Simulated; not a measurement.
# GeN2H4 (SMILES [NH2][Ge][NH2]) at MP2/def2-SVPD

What is the vertical ionisation energy of GeN2H4 at MP2/def2-SVPD? 

The calculation is run with an electronic-structure code.

43 further runs of the same task are left out: 43 set aside as unsound or not needed. Runs told in other sessions of the task aren't counted.

**1. The system as given**

GeN2H4: 7 atoms, total charge 0, spin state singlet. As SMILES, `[NH2][Ge][NH2]`. The shape is that of a PBE0-D4/def2-TZVP optimisation. This is one conformer, not always the lowest.

Bond lengths: N1–Ge2 1.827 Å, Ge2–N3 1.827 Å, N1–H4 1.006 Å, N1–H5 1.008 Å, N3–H6 1.008 Å, N3–H7 1.006 Å. Angles: N1–Ge2–N3 97.3°, Ge2–N1–H4 120.9°, Ge2–N1–H5 126.9°, Ge2–N3–H6 126.9°, Ge2–N3–H7 120.9°, H4–N1–H5 112.3°, H6–N3–H7 112.3°.

**2. The energy at MP2/def2-SVPD**

Contents of molecule.yaml:

```yaml
crystal:
  periodic: [false, false, false]
  atoms:
    - {symbol: N, position_ang: [-1.179700, 0.092100, -0.683900]}
    - {symbol: Ge, position_ang: [-0.069700, -1.237600, -0.102500]}
    - {symbol: "N", position_ang: [1.194700, -0.165000, 0.665000]}
    - {symbol: H, position_ang: [-2.029900, -0.124000, -1.176400]}
    - {symbol: H, position_ang: [-1.047800, 1.084700, -0.566600]}
    - {symbol: H, position_ang: [1.191600, 0.842500, 0.702200]}
    - {symbol: H, position_ang: [2.002000, -0.560700, 1.116500]}
basis:
  gaussian: {orbitals: def2-SVPD}
total_charge: 0
correlation: {method: mp2, frozen_orbitals: {Ge: 9, H: 0, "N": 1}}
accuracy: high
```

Run with:

```sh
$ dft run molecule.yaml --threads 1 --pin off --max-ram 3480MiB --events-out events.jsonl --progress --plain --runs-dir runs
```

The program printed:

```text
Warning: RAYON_NUM_THREADS=1 ignored (pool sized by the plan → 1); use --threads N
Functional definition: HF
  name "HF"
  exchange = exact_x
  correlation = 0
2230 factors; integrals over basis functions are off by at most 4.5e-9 eV
mean field evaluation 1: about -59488.1679 eV, gradient 4.1e1 eV
mean field evaluation 2: about -59488.2104 eV, gradient 4.1e1 eV
mean field evaluation 4: about -59491.8472 eV, gradient 2.8e0 eV
mean field evaluation 8: about -59491.8852 eV, gradient 2.8e-4 eV
mean field -59491.88524441 eV, -2186.2864576839 hartree, gradient 2.8e-8 eV, S^2 0.000000; 0 other end points of the search recorded, 0 dependent functions left out
11 core orbitals not correlated: weight in the atoms' cores, before any rotation towards them, 1.000 or more for the frozen orbitals, at most 0.000 for the correlated occupied ones
reference -59491.88524441 eV, -2186.2864576839 hartree; 14, 14 occupied and 85, 85 virtual orbitals, 2230 factors
second order -16.06025215 eV of doubles, -0.00000000 eV of singles
Total energy: -59507.94549656 eV, -2186.8766610644 hartree
```

Wall time 4.8 s (1 thread of Intel Xeon Platinum 8488C (Sapphire Rapids), shared host); peak memory 0.35 GiB.

**3. The doublet cation**

Contents of input.yaml:

```yaml
crystal:
  periodic: [false, false, false]
  atoms:
    - symbol: N
      position_ang: [-1.179700, 0.092100, -0.683900]
    - symbol: Ge
      position_ang: [-0.069700, -1.237600, -0.102500]
    - symbol: N
      position_ang: [1.194700, -0.165000, 0.665000]
    - symbol: H
      position_ang: [-2.029900, -0.124000, -1.176400]
    - symbol: H
      position_ang: [-1.047800, 1.084700, -0.566600]
    - symbol: H
      position_ang: [1.191600, 0.842500, 0.702200]
    - symbol: H
      position_ang: [2.002000, -0.560700, 1.116500]
basis:
  gaussian:
    orbitals: def2-SVPD
magnetization:
  spin_polarized: true
  initial_magnetization: 1
accuracy: high
correlation:
  method: mp2
  frozen_orbitals: {Ge: 9, H: 0, "N": 1}
total_charge: 1
```

Run with:

```sh
$ dft run input.yaml --threads 1 --pin off --max-ram 3480MiB --events-out events.jsonl --progress --plain --runs-dir runs
```

The program printed, shortened:

```text
Warning: RAYON_NUM_THREADS=1 ignored (pool sized by the plan → 1); use --threads N
[... 2 set-up lines as earlier in the session ...]
[...]
2230 factors; integrals over basis functions are off by at most 4.5e-9 eV
[...]
mean field -59483.62795522 eV, -2185.9830079033 hartree, gradient 1.9e-8 eV, S^2 0.757506; 5 other end points of the search recorded, 0 dependent functions left out
11 core orbitals not correlated: weight in the atoms' cores, before any rotation towards them, 1.000 or more for the frozen orbitals, at most 0.000 for the correlated occupied ones
reference -59483.62795522 eV, -2185.9830079033 hartree; 14, 13 occupied and 85, 86 virtual orbitals, 2230 factors
second order -15.35624149 eV of doubles, -0.00000000 eV of singles
Total energy: -59498.98419671 eV, -2186.5473393692 hartree
```

Run time: 17 s. Hardware: 1 thread of Intel Xeon Platinum 8488C (Sapphire Rapids), shared host; peak memory 0.57 GiB.

**4. What came out**

At MP2/def2-SVPD, 11 core orbitals frozen:

| quantity | value |
| --- | --- |
| singlet GeN2H4: total energy | -2186.87666 Eh |
| singlet GeN2H4: correlation energy (11 core orbitals frozen) | -590.2 mEh |
| doublet cation: total energy | -2186.54734 Eh |
| doublet cation: correlation energy (11 core orbitals frozen) | -564.3 mEh |
| doublet cation: ⟨S²⟩ of the reference determinant | 0.758 |
| vertical ionisation energy (to the doublet cation) | 8.961 eV |

In words: The vertical ionisation energy comes to 8.96 eV (207 kcal/mol).
